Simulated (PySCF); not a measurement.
# C6H9S+: a tour of settings, part 2 of 2

PySCF 2.14.0. Atoms count from 0. The steps go on from the part before.

## 5. NMR shieldings: OPBE/6-31++G**

Job settings and geometry (Å):

```
{"job": {"kind": "nmr", "xc": "OPBE", "basis": "6-31++G**", "pop": true, "scf": {"aux": "sto-3g", "max_cycle": 60}}, "charge": 1, "multiplicity": 1}
C      2.486283     0.004753     0.352460
C      1.109754    -0.651867     0.431013
C      0.460394    -0.901168    -0.869423
C     -0.777514    -0.382043    -1.001980
C     -1.228513     0.324952     0.146896
C     -2.544028     0.960142     0.263650
S     -0.093521     0.353275     1.384029
H      2.436792     0.943986    -0.192660
H      2.873901     0.194963     1.349425
H      3.176455    -0.660119    -0.161115
H      1.201978    -1.594104     0.986077
H      0.979518    -1.458634    -1.631236
H     -1.393298    -0.475845    -1.880398
H     -2.695367     1.663228    -0.558776
H     -2.669810     1.479276     1.210025
H     -3.330622     0.208149     0.160601
```

With the program's defaults for keys left out, this is: GIAO OPBE/6-31++G** NMR shielding, non-relativistic, gas phase.

The log of the run:

```text
final grid: 127344 points
cycle   1  E = -638.2805270667  dE =  4.368e-01  |g| = 4.523e-01  |ddm| = 3.223e+01
cycle   2  E = -638.2897786101  dE = -9.252e-03  |g| = 4.655e-01  |ddm| = 8.219e+00
cycle   3  E = -638.3373765145  dE = -4.760e-02  |g| = 2.051e-01  |ddm| = 3.125e+00
cycle   4  E = -638.3420624323  dE = -4.686e-03  |g| = 1.640e-01  |ddm| = 2.573e+00
cycle   5  E = -638.3500216945  dE = -7.959e-03  |g| = 3.019e-02  |ddm| = 1.285e+00
cycle   6  E = -638.3502463079  dE = -2.246e-04  |g| = 1.456e-02  |ddm| = 2.179e-01
cycle   7  E = -638.3503140869  dE = -6.778e-05  |g| = 4.596e-03  |ddm| = 7.026e-02
cycle   8  E = -638.3503206913  dE = -6.604e-06  |g| = 1.073e-03  |ddm| = 2.972e-02
cycle   9  E = -638.3503210220  dE = -3.307e-07  |g| = 2.991e-04  |ddm| = 1.054e-02
cycle  10  E = -638.3503210483  dE = -2.632e-08  |g| = 1.049e-04  |ddm| = 3.264e-03
cycle  11  E = -638.3503210512  dE = -2.900e-09  |g| = 1.829e-05  |ddm| = 1.281e-03
cycle  12  E = -638.3503210513  dE = -9.504e-11  |g| = 6.989e-06  |ddm| = 3.549e-04
converged SCF energy = -638.3503210513

GIAO shielding tensors (ppm)
atom      isotropic    diamagn.    paramagn.     s11        s22        s33       span
  0 C      168.802     237.000     -68.198    161.167    165.810    179.429     18.262
  1 C      155.241     262.302    -107.061    137.268    160.866    167.590     30.322
  2 C       87.108     289.098    -201.990     24.329     71.979    165.017    140.688
  3 C      112.358     274.996    -162.638     70.546    108.057    158.471     87.925
  4 C       44.295     229.857    -185.563    -40.420      6.284    167.020    207.440
  5 C      166.817     235.190     -68.373    157.505    165.475    177.470     19.965
  6 S      315.570    1059.157    -743.587    162.234    305.165    479.311    317.077
  7 H       35.785      37.452      -1.668     31.876     33.634     41.844      9.968
  8 H       34.461      31.492       2.969     29.945     32.610     40.828     10.882
  9 H       34.706      33.381       1.325     30.507     32.258     41.353     10.846
 10 H       32.865      39.551      -6.686     28.285     30.426     39.883     11.597
 11 H       29.235      34.157      -4.922     26.808     28.231     32.667      5.859
 12 H       29.951      28.240       1.711     26.435     30.337     33.081      6.646
 13 H       33.879      34.735      -0.856     30.271     31.982     39.385      9.115
 14 H       33.845      37.341      -3.497     29.134     33.485     38.915      9.781
 15 H       33.918      33.606       0.312     30.419     31.794     39.541      9.122
```

It took 27 s on 1 thread of AMD EPYC 7R43, shared host; peak memory 0.5 GiB.

It converged, yet the result is unsound: the fitting basis sto-3g is not made for Coulomb and exchange fitting here. Its shieldings differ from those of step 2 (PBE0/pcSseg-1) by up to 240 ppm (S6).

## 6. Shielding tensors: wB97X-D/6-31G

The job, as its differences from that of step 5:

```diff
@@ -1,2 +1,2 @@
-{"job": {"kind": "nmr", "xc": "OPBE", "basis": "6-31++G**", "pop": true, "scf": {"aux": "sto-3g", "max_cycle": 60}}, "charge": 1, "multiplicity": 1}
+{"job": {"kind": "nmr", "xc": "wB97X-D", "basis": "6-31G", "pop": true}, "charge": 1, "multiplicity": 1}
 C      2.486283     0.004753     0.352460
```

Method: GIAO wB97X-D/6-31G NMR shielding, non-relativistic, gas phase.

The log of the run:

```text
coarse grid: 13720 points
cycle   1  E = -631.8053741297  dE =  1.694e+00  |g| = 3.958e-01  |ddm| = 3.761e+00
cycle   2  E = -631.8276507370  dE = -2.228e-02  |g| = 3.580e-01  |ddm| = 1.375e+00
cycle   3  E = -631.8598017825  dE = -3.215e-02  |g| = 5.140e-02  |ddm| = 4.715e-01
cycle   4  E = -631.8604559010  dE = -6.541e-04  |g| = 3.039e-02  |ddm| = 1.244e-01
cycle   5  E = -631.8607146913  dE = -2.588e-04  |g| = 5.230e-03  |ddm| = 5.038e-02
cycle   6  E = -631.8607223105  dE = -7.619e-06  |g| = 1.822e-03  |ddm| = 1.018e-02
final grid: 127344 points
cycle   7  E = -631.7875177770  dE = -1.079e-04  |g| = 6.457e-03  |ddm| = 4.440e-02
cycle   8  E = -631.7875216010  dE = -3.824e-06  |g| = 5.767e-03  |ddm| = 1.333e-02
cycle   9  E = -631.7875304582  dE = -8.857e-06  |g| = 7.856e-04  |ddm| = 7.700e-03
cycle  10  E = -631.7875306179  dE = -1.597e-07  |g| = 4.613e-04  |ddm| = 1.446e-03
cycle  11  E = -631.7875306787  dE = -6.078e-08  |g| = 7.570e-05  |ddm| = 6.889e-04
cycle  12  E = -631.7875306807  dE = -2.077e-09  |g| = 2.360e-05  |ddm| = 1.586e-04
cycle  13  E = -631.7875306813  dE = -5.336e-10  |g| = 1.344e-05  |ddm| = 8.401e-05
converged SCF energy = -631.7875306813

GIAO shielding tensors (ppm)
atom      isotropic    diamagn.    paramagn.     s11        s22        s33       span
  0 C      186.999     244.747     -57.748    174.217    184.436    202.343     28.126
  1 C      124.994     259.477    -134.484     99.066    121.097    154.819     55.753
  2 C       16.270     260.301    -244.031    -77.919    -27.686    154.416    232.335
  3 C       65.599     258.122    -192.522     -5.144     54.634    147.308    152.452
  4 C      -43.197     270.691    -313.888   -176.514    -89.362    136.285    312.799
  5 C      174.817     245.525     -70.708    147.002    181.272    196.177     49.175
  6 S      153.502    1058.804    -905.302    -60.468     89.578    431.396    491.864
  7 H       31.369      28.599       2.769     26.114     29.726     38.266     12.151
  8 H       30.464      28.569       1.895     25.170     28.766     37.455     12.286
  9 H       30.445      28.595       1.851     25.262     27.874     38.200     12.938
 10 H       27.471      31.707      -4.236     23.086     26.058     33.269     10.183
 11 H       23.741      30.011      -6.271     20.692     23.398     27.131      6.439
 12 H       24.932      29.932      -5.000     22.434     25.482     26.879      4.446
 13 H       29.260      27.316       1.943     25.002     27.324     35.453     10.451
 14 H       29.282      27.905       1.377     24.129     29.438     34.280     10.151
 15 H       29.287      27.086       2.201     25.133     27.142     35.587     10.454
```

Run time: 15 s. Hardware: 1 thread of AMD EPYC 7R43, shared host; peak memory 0.56 GiB.

In short: δ C4 245.6, C2 186.1, C3 136.8, C1 77.4, H11 9.43, H12 8.24 ppm.

## 7. Comparing the runs: NMR shifts

Shifts (ppm) of some atoms, chosen among heavy atoms and hydrogens apart, with basis size and wall time:

```tsv
run	C4	C2	C3	C1	C5	H11	H7	functions	time
PBE0/pcSseg-1	249.7	197.4	147.1	81.8	28.7	9.04	1.37	171	33 s
wB97X-D/6-31G	245.6	186.1	136.8	77.4	27.6	9.43	1.80	85	15 s
```

## 8. Results

What follows sums up all 2 parts.

```
                                      quantity                                                     value
        13C shifts against TMS (PBE0/pcSseg-1)                 249.7, 197.4, 147.1, 81.8, 28.7, 15.5 ppm
         1H shifts against TMS (PBE0/pcSseg-1)  9.04, 7.87, 5.31, 3.77, 3.67, 3.66, 2.54, 2.51, 1.37 ppm
        33S shifts against CS2 (PBE0/pcSseg-1)                                                   428 ppm
               lowest singlet (PBE0/def2-SVPD)                               4.47 eV (277 nm), f = 0.080
      brightest single state of those computed                               state 3, 5.64 eV, f = 0.181
                                lowest triplet                                                   2.79 eV
largest coupling of the table (PBE0/def2-SVPD)                                  1J(C,H) C2–H11, 226.6 Hz
                      range of the shift of C2                                        186.1 to 197.4 ppm
                 property runs in this session           5, of which 0 failed and 1 gave unsound results
```

**Reading.** Single values in the summary come from the first run of each kind that ended normally (PBE0/pcSseg-1; PBE0/def2-SVPD; PBE0/def2-SVPD), which need not be the best level. The structure rearranged or came apart on optimisation; the results belong to the end geometry, not to the formula as drawn. Shifts at one fixed geometry are not the observed spectrum, which averages over the motion. At PBE0/pcSseg-1: Shielding is most anisotropic at S6 (span 528 ppm, paramagnetic term -982 ppm). By nearest atom (PBE0/pcSseg-1), the HOMO sits on S6 44 %; C2, C3 about 21 % each and the LUMO on C4 33 %; C2 22 %. The lowest singlet, at 4.47 eV, is HOMO→LUMO 0.96 and is bright; of the 6 states computed, the strongest absorption comes from state 3 at 5.64 eV. The lowest triplet lies 1.68 eV below the lowest singlet (triplets in Tamm-Dancoff, singlets in full TDDFT). Of the pairs tabulated at PBE0/def2-SVPD, C2–H11 couples most strongly (226.6 Hz; Fermi contact 226.7 Hz). Among the atoms with a shift in every run: Across the 2 runs the shift of C2 moves most, between 186.1 (wB97X-D/6-31G) and 197.4 ppm (PBE0/pcSseg-1). Couplings from bases without tight functions are rough.
